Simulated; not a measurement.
# RbLiAlH4: one candidate of a structure search

The task: take a trial cell of RbLiAlH4 to zero force and stress.

Program: an electronic-structure code. Level of theory: DFT PBE, scalar-relativistic, plane waves, PAW. These are calculated values, not measurements.

1 further run of the same task is left out (it didn't finish).

**1. The starting structure**

It takes space group F-43m (No. 216, cubic). Conventional cell: a = 6.603 Å, b = 6.603 Å, c = 6.603 Å, α = 90.00°, β = 90.00°, γ = 90.00°. Rb (site symmetry -43m) is surrounded by 12 H at 2.82 Å and 4 Li at 2.86 Å. Around Li (site symmetry -43m) lie 4 H at 1.79 Å. Al (site symmetry -43m) has 4 H at 1.07 Å as nearest neighbours. H (site symmetry 3m) has 1 Al at 1.07 Å as nearest neighbours.

Structure file:

```xyz
7
Lattice="0.0000 3.3014 3.3014 3.3014 0.0000 3.3014 3.3014 3.3014 0.0000" Properties=species:S:1:pos:R:3 pbc="T T T"
Rb    0.0000    0.0000    0.0000
Li    1.6507    1.6507    1.6507
Al    3.3014    3.3014    3.3014
H     3.9181    2.6848    3.9181
H     2.6848    2.6848    2.6848
H     2.6848    3.9181    3.9181
H     3.9181    3.9181    2.6848
```

The cell is invented: Lengths come from tabulated atomic sizes and are only a guess.

**2. Probe: one point on a coarse mesh**

Contents of input.yaml:

```yaml
crystal:
  lattice:
    - [0.0, 3.30140664, 3.30140664]
    - [3.30140664, 0.0, 3.30140664]
    - [3.30140664, 3.30140664, 0.0]
  atoms:
    - { symbol: Rb, position: [0.0, 0.0, 0.0] }
    - { symbol: Li, position: [0.25, 0.25, 0.25] }
    - { symbol: Al, position: [0.5, 0.5, 0.5] }
    - { symbol: H, position: [0.40660842, 0.78017474, 0.40660842] }
    - { symbol: H, position: [0.40660842, 0.40660842, 0.40660842] }
    - { symbol: H, position: [0.78017474, 0.40660842, 0.40660842] }
    - { symbol: H, position: [0.40660842, 0.40660842, 0.78017474] }
basis:
  ecutwfc: 420
kpoints:
  mp_grid: { grid: [4, 4, 4] }
hamiltonian:
  xc: pbe
scf:
  occupations: { method: gaussian, width: 0.1 }
  lower_state_search: "off"
output:
  forces: true
  stress: true
  eigenvalues: true
```

Started as:

```sh
$ dft run input.yaml --threads 1 --pin off --max-ram 2048MiB --backend cpu --events-out ev --progress --plain --runs-dir out
```

Output, cut to the lines that bear on the results:

```text
[...]
SCF converged after 7 iterations
Free energy (F): -4055.594176 eV
[...]
E sigma→0 (E₀):  -4055.586220 eV
Entropy (-TS):   -0.015912 eV (-2.273 meV/atom)
Fermi energy:    7.374663 eV
[...]
--- Forces (eV/Å), atoms counted from 1 ---
  atom   1  Rb    -0.00000000    -0.00000000     0.00000000
  atom   2  Li     0.00000000    -0.00000000     0.00000000
  atom   3  Al     0.00000000    -0.00000000    -0.00000000
  atom   4  H     13.14179712   -13.14179712    13.14179712
  atom   5  H    -13.14179712   -13.14179712   -13.14179712
  atom   6  H    -13.14179712    13.14179712    13.14179712
  atom   7  H     13.14179712    13.14179712   -13.14179712
[...]
--- Stress (GPa, compression-positive) ---
       77.795289      -0.000000      -0.000000
       -0.000000      77.795289       0.000000
       -0.000000       0.000000      77.795289
  P = ⅓ Tr σ = 77.7953 GPa (777.953 kbar)
--- Band table (eV; the first three rows and the last of 8) ---
  k-point 0: bands = ["-40.9564", "-21.5780", "-5.7485", "-5.7485", "-5.7485", "-4.4020", "1.1674", "1.1674", "1.1674", "8.0891", "8.0891", "8.0891", "9.3348", "9.7266", "9.7266"]
[...]
```

Wall time 0.71 s (1 thread of AMD EPYC 9R45 (Zen 5), shared host); peak memory 0.39 GiB.

From the probe: pressure 77.8 GPa, largest force 22.76 eV/Å, gap on this mesh none (metal). A cheap, loose relaxation comes first.

**3. A loose first relaxation**

input.yaml, as its differences from that of step 2:

```diff
@@ -26 +26,6 @@
   eigenvalues: true
+relax:
+  adjacent_minimum: "off"
+  f_tol: 0.04
+  max_steps: 70
+  cell: { stress_tol: 0.4 }
```

Started as:

```sh
$ dft run input.yaml --threads 1 --pin off --max-ram 2048MiB --backend cpu --events-out ev --progress --plain --runs-dir out
```

Output:

```text
Warning: RAYON_NUM_THREADS=1 ignored (pool sized by the plan → 1); use --threads N
Engine: dft, x86_64-unknown-linux-gnu
Pseudopotentials: kind: paw
Pseudopotential: Rb, paw, valence charge 9, recommended cutoff 420 eV (normal), Rb.paw
Pseudopotential: Li, paw, valence charge 3, recommended cutoff 420 eV (normal), Li.paw
Pseudopotential: Al, paw, valence charge 3, recommended cutoff 420 eV (normal), Al.paw
Pseudopotential: H, paw, valence charge 1, recommended cutoff 420 eV (normal), H.paw
Functional definition: PBE
  parameter kappa = 0.804
  parameter beta = 0.06672455060314922
  exchange = pbe_x(kappa = kappa, mu = beta*pi^2/3)
  correlation = pbe_c(beta = beta)
Crystal: 7 atoms, lattice volume = 71.966 Å³
Basis set: ecut = 420 eV, 1411 PW (Γ), exchange–correlation on 64×64×64 points (8 copies of the dense FFT grid, shifted against one another)
Bands: 17, of which v1, the nominal top of the filled ones, is band 10 counted from 1 (9 counted from 0)
Symmetry: 24 space group operations
Space group: F-43m (ITA 216), of the structure as read, at distance tolerance 4.2e-5 Å
k-points: 8 of 64 (time reversal used)
Non-local potential: Rb, projectors of the file, l = 0: 3, l = 1: 2, l = 2: 2
Non-local potential: Li, projectors of the file, l = 0: 3, l = 1: 2, l = 2: 1
Non-local potential: Al, projectors of the file, l = 0: 2, l = 1: 2, l = 2: 1
Non-local potential: H, projectors of the file, l = 0: 2, l = 1: 1
PAW form: soft (Blöchl's): semilocal exchange-correlation on the pseudo side does not see the compensation charge
PAW one-centre angular grid: Rb, 110 points (default); XC on 64 Gauss nodes
PAW one-centre angular grid: Li, 110 points (default); XC on 64 Gauss nodes
PAW one-centre angular grid: Al, 110 points (default); XC on 64 Gauss nodes
PAW one-centre angular grid: H, 110 points (default); XC on 64 Gauss nodes
Initial density: superposition of atomic densities (neutral atoms: chi_scale 0, normalization atom), corrected by the library's trained network
Initial wavefunctions: pseudopotential atomic-orbital guess
Functional: x = pbe(κ = 0.804, μ = 0.2195149727645171), c = pbe(β = 0.06672455060314922)
SCF iter   1: F=—  HF=-4055.708429 eV  |F-HF|=—  |Δ(HF+E_count)|=         —  Δρ=1.94e-2  dr2=3.80e-1  ethr=1.77e-3  ⟨swp⟩=6.9  Hψ=901  notcnv=0
preconditioner: auto → Kerker (q_TF=auto, 2.185 Å⁻¹)  [metal: Δε(μ)=0.091 eV  Ē_g=13.154 eV  σ=0.100 eV  W_gap=0.45  n_scr=14 (ndim 8)  ℏωp=17.0 eV  f_vac=0.000  D(μ)=3.44/eV (n_scr^D=26)]
SCF iter   2: F=—  HF=-4055.628753 eV  |F-HF|=—  |Δ(HF+E_count)|=   7.97e-2  Δρ=1.09e-2  dr2=1.54e-1  ethr=1.77e-3  ⟨swp⟩=1.1  Hψ=201  notcnv=0  defer=3
SCF iter   3: F=—  HF=-4055.595471 eV  |F-HF|=—  |Δ(HF+E_count)|=   3.33e-2  Δρ=3.30e-3  dr2=1.57e-2  ethr=8.09e-4  ⟨swp⟩=2.5  Hψ=200  notcnv=0  defer=12
SCF iter   4: F=—  HF=-4055.594366 eV  |F-HF|=—  |Δ(HF+E_count)|=   1.10e-3  Δρ=8.48e-4  dr2=1.01e-3  ethr=8.29e-5  ⟨swp⟩=1.1  Hψ=201  notcnv=0  defer=12
SCF iter   5: F=—  HF=-4055.594344 eV  |F-HF|=—  |Δ(HF+E_count)|=   2.21e-5  Δρ=2.61e-4  dr2=7.87e-5  ethr=5.34e-6  ⟨swp⟩=2.2  Hψ=169  notcnv=0  defer=12
SCF iter   6: F=—  HF=-4055.594175 eV  |F-HF|=—  |Δ(HF+E_count)|=   1.68e-4  Δρ=6.12e-5  dr2=3.02e-6  ethr=4.14e-7  ⟨swp⟩=2.6  Hψ=183  notcnv=0  defer=12
SCF iter   7: F=-4055.594176 eV  HF=-4055.594176 eV  |F-HF|=4.11e-8  |Δ(HF+E_count)|=   7.01e-7  Δρ=9.94e-6  dr2=7.97e-8  ethr=5.26e-10  ⟨swp⟩=10.6  Hψ=945  notcnv=0
SCF 1 converged in 7 iterations: F = -4055.594176 eV  dr2 = 7.97e-8
relax step   1: F+E_penalty+E_count = -4055.59417623 eV  Δ(F+E_penalty+E_count) = +0.000e0 eV  max|allowed force component| = 1.314e1 eV/Å  Δτ_max = 0.0000 Å  P = +77.795 GPa  Ω = 71.966 Å³  (7 SCF iters, dr2 threshold 1.00e-7 eV, accepted)
Crystal: 7 atoms, lattice volume = 82.994 Å³
Basis set: ecut = 420 eV, 1639 PW (Γ), exchange–correlation on 64×64×64 points (8 copies of the dense FFT grid, shifted against one another)
Initial density: handed on by an earlier stage of this run
Initial wavefunctions: those handed on with the density
SCF iter   1: F=—  HF=-4068.682426 eV  |F-HF|=—  |Δ(HF+E_count)|=         —  Δρ=4.48e-2  dr2=1.48e0  ethr=3.10e-3  ⟨swp⟩=6.2  Hψ=750  notcnv=0
preconditioner: auto → Kerker (q_TF=auto, 2.134 Å⁻¹)  [metal: Δε(μ)=0.088 eV  Ē_g=12.602 eV  σ=0.100 eV  W_gap=0.43  n_scr=14 (ndim 8)  ℏωp=15.8 eV  f_vac=0.001  D(μ)=3.48/eV (n_scr^D=26)]
SCF iter   2: F=—  HF=-4068.247335 eV  |F-HF|=—  |Δ(HF+E_count)|=   4.35e-1  Δρ=2.18e-2  dr2=4.01e-1  ethr=3.10e-3  ⟨swp⟩=2.5  Hψ=264  notcnv=0  defer=14
preconditioner: auto → none  [insulator: Δε(μ)=0.103 eV  Ē_g=12.689 eV  σ=0.100 eV  W_gap=0.50  n_scr=14 (ndim 8)  ℏωp=15.8 eV  f_vac=0.000  D(μ)=3.28/eV (n_scr^D=26)  ε∞_Penn≈2.5]
SCF iter   3: F=—  HF=-4068.104352 eV  |F-HF|=—  |Δ(HF+E_count)|=   1.43e-1  Δρ=2.28e-3  dr2=2.42e-3  ethr=2.11e-3  ⟨swp⟩=2.9  Hψ=218  notcnv=0  defer=14
SCF iter   4: F=—  HF=-4068.103993 eV  |F-HF|=—  |Δ(HF+E_count)|=   3.58e-4  Δρ=4.95e-4  dr2=1.73e-4  ethr=1.27e-5  ⟨swp⟩=2.2  Hψ=262  notcnv=0  defer=14
SCF iter   5: F=—  HF=-4068.103634 eV  |F-HF|=—  |Δ(HF+E_count)|=   3.59e-4  Δρ=1.30e-4  dr2=3.75e-6  ethr=9.08e-7  ⟨swp⟩=2.0  Hψ=174  notcnv=0  defer=14
SCF iter   6: F=-4068.103638 eV  HF=-4068.103638 eV  |F-HF|=9.79e-8  |Δ(HF+E_count)|=   3.67e-6  Δρ=1.73e-5  dr2=2.60e-7  ethr=3.68e-9  ⟨swp⟩=11.5  Hψ=847  notcnv=0
SCF 2 converged in 6 iterations: F = -4068.103638 eV  dr2 = 2.60e-7
relax step   2: F+E_penalty+E_count = -4068.10363790 eV  Δ(F+E_penalty+E_count) = -1.251e1 eV  max|allowed force component| = 4.817e0 eV/Å  Δτ_max = 0.1501 Å  P = +31.585 GPa  Ω = 82.994 Å³  energy of the carried Pulay correction = -1.255e-2 eV  (6 SCF iters, dr2 threshold 7.00e-7 eV, accepted)
Crystal: 7 atoms, lattice volume = 95.318 Å³
Basis set: ecut = 420 eV, 1837 PW (Γ), exchange–correlation on 64×64×64 points (8 copies of the dense FFT grid, shifted against one another)
SCF iter   1: F=—  HF=-4071.846911 eV  |F-HF|=—  |Δ(HF+E_count)|=         —  Δρ=2.45e-2  dr2=6.15e-1  ethr=3.10e-3  ⟨swp⟩=6.0  Hψ=722  notcnv=0
preconditioner: auto → none  [insulator: Δε(μ)=0.114 eV  Ē_g=12.185 eV  σ=0.100 eV  W_gap=0.55  n_scr=14 (ndim 8)  ℏωp=14.7 eV  f_vac=0.000  D(μ)=3.15/eV (n_scr^D=14)  ε∞_Penn≈2.5]
SCF iter   2: F=—  HF=-4071.610505 eV  |F-HF|=—  |Δ(HF+E_count)|=   2.36e-1  Δρ=6.31e-3  dr2=2.31e-2  ethr=3.10e-3  ⟨swp⟩=3.0  Hψ=274  notcnv=0  defer=13
SCF iter   3: F=—  HF=-4071.606240 eV  |F-HF|=—  |Δ(HF+E_count)|=   4.27e-3  Δρ=2.02e-3  dr2=1.78e-3  ethr=1.21e-4  ⟨swp⟩=2.0  Hψ=172  notcnv=0  defer=13
SCF iter   4: F=—  HF=-4071.606135 eV  |F-HF|=—  |Δ(HF+E_count)|=   1.05e-4  Δρ=3.63e-4  dr2=4.61e-5  ethr=9.36e-6  ⟨swp⟩=2.4  Hψ=202  notcnv=0  defer=13
SCF iter   5: F=—  HF=-4071.606098 eV  |F-HF|=—  |Δ(HF+E_count)|=   3.70e-5  Δρ=2.75e-5  dr2=9.41e-7  ethr=2.43e-7  ⟨swp⟩=2.0  Hψ=167  notcnv=0  defer=13
SCF iter   6: F=-4071.606098 eV  HF=-4071.606098 eV  |F-HF|=2.59e-8  |Δ(HF+E_count)|=   2.84e-8  Δρ=7.77e-6  dr2=3.76e-8  ethr=3.68e-9  ⟨swp⟩=11.1  Hψ=898  notcnv=0
SCF 3 converged in 6 iterations: F = -4071.606098 eV  dr2 = 3.76e-8
relax step   3: F+E_penalty+E_count = -4071.60609772 eV  Δ(F+E_penalty+E_count) = -3.502e0 eV  max|allowed force component| = 2.084e0 eV/Å  Δτ_max = 0.0745 Å  P = +13.721 GPa  Ω = 95.318 Å³  energy of the carried Pulay correction = -2.463e-2 eV  (6 SCF iters, dr2 threshold 7.00e-7 eV, accepted)
[... 11 lines left out ...]
relax step   4: F+E_penalty+E_count = -4072.87445213 eV  Δ(F+E_penalty+E_count) = -1.268e0 eV  max|allowed force component| = 6.435e-1 eV/Å  Δτ_max = 0.0561 Å  P = +4.385 GPa  Ω = 108.580 Å³  energy of the carried Pulay correction = -3.582e-2 eV  (6 SCF iters, dr2 threshold 7.00e-7 eV, accepted)
[... 12 lines left out ...]
relax step   5: F+E_penalty+E_count = -4073.08010465 eV  Δ(F+E_penalty+E_count) = -2.057e-1 eV  max|allowed force component| = 1.459e-1 eV/Å  Δτ_max = 0.0248 Å  P = +1.220 GPa  Ω = 116.589 Å³  energy of the carried Pulay correction = -4.185e-2 eV  (7 SCF iters, dr2 threshold 7.00e-7 eV, accepted)
[... 11 lines left out ...]
relax step   6: F+E_penalty+E_count = -4073.09765692 eV  Δ(F+E_penalty+E_count) = -1.755e-2 eV  max|allowed force component| = 5.674e-3 eV/Å  Δτ_max = 0.0065 Å  P = +0.234 GPa  Ω = 120.212 Å³  energy of the carried Pulay correction = -4.441e-2 eV  (6 SCF iters, dr2 threshold 7.00e-7 eV, accepted)
[... 11 lines left out ...]
relax step   7: F+E_penalty+E_count = -4073.21894465 eV  Δ(F+E_penalty+E_count) = -1.213e-1 eV  max|allowed force component| = 1.119e-2 eV/Å  Δτ_max = 0.0000 Å  P = +0.802 GPa  Ω = 120.212 Å³  stress off target by 8.02e-1 GPa  SCF on the basis re-selected at this cell (its energy is not comparable with the rows above)  (6 SCF iters)
[... 11 lines left out ...]
relax step   8: F+E_penalty+E_count = -4073.23002607 eV  Δ(F+E_penalty+E_count) = -1.108e-2 eV  max|allowed force component| = 4.724e-2 eV/Å  Δτ_max = 0.0041 Å  P = +0.221 GPa  Ω = 123.994 Å³  energy of the carried Pulay correction = -1.812e-3 eV  (5 SCF iters, dr2 threshold 7.00e-7 eV, accepted)
[... 10 lines left out ...]
relax step   9: F+E_penalty+E_count = -4073.23313795 eV  Δ(F+E_penalty+E_count) = -3.112e-3 eV  max|allowed force component| = 1.453e-3 eV/Å  Δτ_max = 0.0122 Å  P = +0.034 GPa  Ω = 127.028 Å³  energy of the carried Pulay correction = -3.337e-3 eV  (5 SCF iters, dr2 threshold 1.39e-7 eV, accepted)
iter 1 solved again at ethr=4.62e-7 eV; its pass at ethr=3.10e-3 eV (dr2=8.78e-5 eV) is discarded
SCF iter   1: F=—  HF=-4073.235730 eV  |F-HF|=—  |Δ(HF+E_count)|=         —  Δρ=2.04e-4  dr2=2.97e-6  ethr=4.62e-7  ⟨swp⟩=3.0  Hψ=1194  notcnv=0
preconditioner: auto → none  [insulator: Δε(μ)=0.199 eV  Ē_g=8.154 eV  σ=0.100 eV  W_gap=0.58  n_scr=14 (ndim 8)  ℏωp=9.9 eV  f_vac=0.000  D(μ)=6.04/eV (n_scr^D=58)  ε∞_Penn≈2.5]
SCF iter   2: F=—  HF=-4073.236575 eV  |F-HF|=—  |Δ(HF+E_count)|=   8.45e-4  Δρ=1.02e-4  dr2=6.52e-7  ethr=1.56e-8  ⟨swp⟩=2.0  Hψ=183  notcnv=0
SCF iter   3: F=—  HF=-4073.236834 eV  |F-HF|=—  |Δ(HF+E_count)|=   2.59e-4  Δρ=1.48e-5  dr2=4.71e-8  ethr=3.43e-9  ⟨swp⟩=2.0  Hψ=173  notcnv=0
SCF iter   4: F=-4073.236838 eV  HF=-4073.236838 eV  |F-HF|=1.87e-8  |Δ(HF+E_count)|=   4.71e-6  Δρ=1.47e-6  dr2=1.15e-9  ethr=2.36e-11  ⟨swp⟩=4.6  Hψ=623  notcnv=0
SCF 10 converged in 4 iterations: F = -4073.236838 eV  dr2 = 1.15e-9
relax step  10: F+E_penalty+E_count = -4073.23683834 eV  Δ(F+E_penalty+E_count) = -3.700e-3 eV  max|allowed force component| = 1.786e-3 eV/Å  Δτ_max = 0.0000 Å  P = +0.047 GPa  Ω = 127.028 Å³  stress off target by 4.73e-2 GPa  SCF on the basis re-selected at this cell (its energy is not comparable with the rows above)  (4 SCF iters)
basis re-selected at this cell: Δ(F+E_penalty+E_count) = -3.700e-3 eV, ΔP = +0.013 GPa vs the last step (what re-selecting the basis moved, of the pressure what is left beyond the Pulay correction that the steps carried, after the strain that the cell walked since its last selection, with what the two solves' SCF thresholds leave and, on support functions, any second-order correction that the steps lacked; it is no measure of the basis error at this ecutwfc). This SCF's stress stands 4.73e-2 GPa from its target on what of the cell is left free (relax.cell.stress_tol is 4.00e-1 GPa) and its largest allowed force component is 1.79e-3 eV/Å (relax.f_tol is 4.00e-2 eV/Å): within both
SCF converged after 4 iterations
Free energy (F): -4073.236838 eV
Harris-Foulkes:  -4073.236838 eV  (|F-HF|=1.87e-8)
Internal energy: -4073.206654 eV  (E = F + TS)
E sigma→0 (E₀):  -4073.221746 eV
Entropy (-TS):   -0.030184 eV (-4.312 meV/atom)
Fermi energy:    3.691232 eV
--- Per-component energies (eV) ---
  E_band       = -217.782493
  E_kinetic    = 291.025103
  E_local      = -860.783414  (includes V_loc(G=0)·N_el)
  E_nonlocal   = 156.098283
  E_hartree    = 238.220500
  E_xc         = -215.942908
  E_vxc        = -224.596816  (∫ρ·V_xc dr)
  E_paw        = -3108.535418  (= ΣΔE_a)
  E_vpaw       = -55.961193  (= ΣTr[D̂ρ^β])
  E_aug_tail   = -0.005029  (compensation charges beyond the density's cutoff)
  E_ewald      = -573.283771
  E_smearing   = -0.030184  (= −TS)
  E_closure    = 0.000000  (closes the sum)
  Σ components = -4073.236838   (vs F -4073.236838, Δ=0.00e0)
--- Forces (eV/Å), atoms counted from 1 ---
  atom   1  Rb    -0.00000000    -0.00000000    -0.00000000
  atom   2  Li    -0.00000000    -0.00000000    -0.00000000
  atom   3  Al    -0.00000000    -0.00000000    -0.00000000
  atom   4  H      0.00178642    -0.00178642     0.00178642
  atom   5  H     -0.00178642    -0.00178642    -0.00178642
  atom   6  H     -0.00178642     0.00178642     0.00178642
  atom   7  H      0.00178642     0.00178642    -0.00178642
  max |Σ_I F_I| component: 1.60e-16 eV/Å
--- Stress (GPa, compression-positive) ---
        0.047322      -0.000000       0.000000
       -0.000000       0.047322       0.000000
        0.000000       0.000000       0.047322
  P = ⅓ Tr σ = 0.0473 GPa (0.473 kbar)
--- Band table (eV; the first three rows and the last of 8) ---
  k-point 0: bands = ["-44.5533", "-25.5263", "-9.6253", "-9.6253", "-9.6253", "-5.5747", "-1.8327", "-1.8327", "-1.8327", "3.9135", "4.2705", "4.2705", "4.2705", "5.8914", "5.9850", "5.9850", "9.2966"]
  k-point 1: bands = ["-44.5533", "-25.5258", "-9.6612", "-9.6280", "-9.6280", "-5.3537", "-2.2793", "-1.8922", "-1.8922", "3.6755", "4.6247", "4.6247", "4.9853", "6.4260", "6.4260", "6.9210", "8.0689"]
  k-point 2: bands = ["-44.5533", "-25.5254", "-9.6958", "-9.6307", "-9.6307", "-5.0798", "-2.7478", "-1.9495", "-1.9495", "3.6429", "5.1852", "5.1852", "5.8137", "6.7430", "6.7430", "7.1071", "7.8995"]
  k-point 7: bands = ["-44.5533", "-25.5251", "-9.6654", "-9.6566", "-9.6505", "-5.0465", "-2.6859", "-2.0842", "-1.9826", "3.8743", "4.7705", "5.3464", "5.6137", "6.4735", "7.3369", "7.6841", "8.2754"]
--- Relaxed structure (8 steps of the walk, 8 accepted, 2 SCFs on fresh bases) ---
  F+E_penalty+E_count = -4073.23683834 eV   max|allowed force component| = 1.786e-3 eV/Å   (the final SCF, on the basis selected at the relaxed cell)
  cell:  # Å, volume = 127.0277 Å³
    - [-5.731885753652674e-34, 3.9898459785576246, 3.9898459785576237]
    - [3.9898459785576246, 2.9782503365457085e-32, 3.9898459785576237]
    - [3.9898459785576246, 3.9898459785576246, 4.891596167037473e-33]
  atoms:
    - { symbol: Rb, position: [-6.005140631212961e-19, 7.506425789016196e-19, 3.753212894507972e-20] }
    - { symbol: Li, position: [0.25, 0.25, 0.25] }
    - { symbol: Al, position: [0.5, 0.5, 0.5] }
    - { symbol: H, position: [0.38075245546066844, 0.8577426336179943, 0.3807524554606684] }
    - { symbol: H, position: [0.38075245546066844, 0.38075245546066844, 0.38075245546066844] }
    - { symbol: H, position: [0.8577426336179943, 0.38075245546066844, 0.3807524554606684] }
    - { symbol: H, position: [0.38075245546066844, 0.38075245546066844, 0.8577426336179943] }
```

Run time: 8 s. Hardware: 1 thread of AMD EPYC 9R45 (Zen 5), shared host; peak memory 0.45 GiB.

Relaxation path:

```csv
step,energy from step 1 (eV/cell),largest force component (eV/Å),pressure (GPa),volume (Å³)
1,0.0000,13.1418,77.80,71.97
2,-12.5095,4.8171,31.58,82.99
3,-16.0119,2.0843,13.72,95.32
4,-17.2803,0.6435,4.38,108.58
5,-17.4859,0.1459,1.22,116.59
6,-17.5035,0.0057,0.23,120.21
7,-17.6248,0.0112,0.80,120.21
8,-17.6359,0.0472,0.22,123.99
9,-17.6390,0.0015,0.03,127.03
10,-17.6427,0.0018,0.05,127.03
```

Step 1 is the start. Steps 7, 10 each repeat the geometry before them on a plane-wave basis chosen anew, so the energy can jump there without any move.

Lengths and angles in the start's conventional setting:

|  | before | after | change |
| --- | --- | --- | --- |
| a (Å) | 6.603 | 7.980 | +20.9 % |
| b (Å) | 6.603 | 7.980 | +20.9 % |
| c (Å) | 6.603 | 7.980 | +20.9 % |
| volume (Å³/atom) | 10.28 | 18.15 | +76.5 % |
| shortest distance (Å) | 1.068 | 1.648 | +54.3 % |
| space group (0.01 Å) | F-43m | F-43m | same |

Forces and stress were held to the start's 24 operations: a distortion of lower symmetry was not tested.

[end of part 1 of 2]
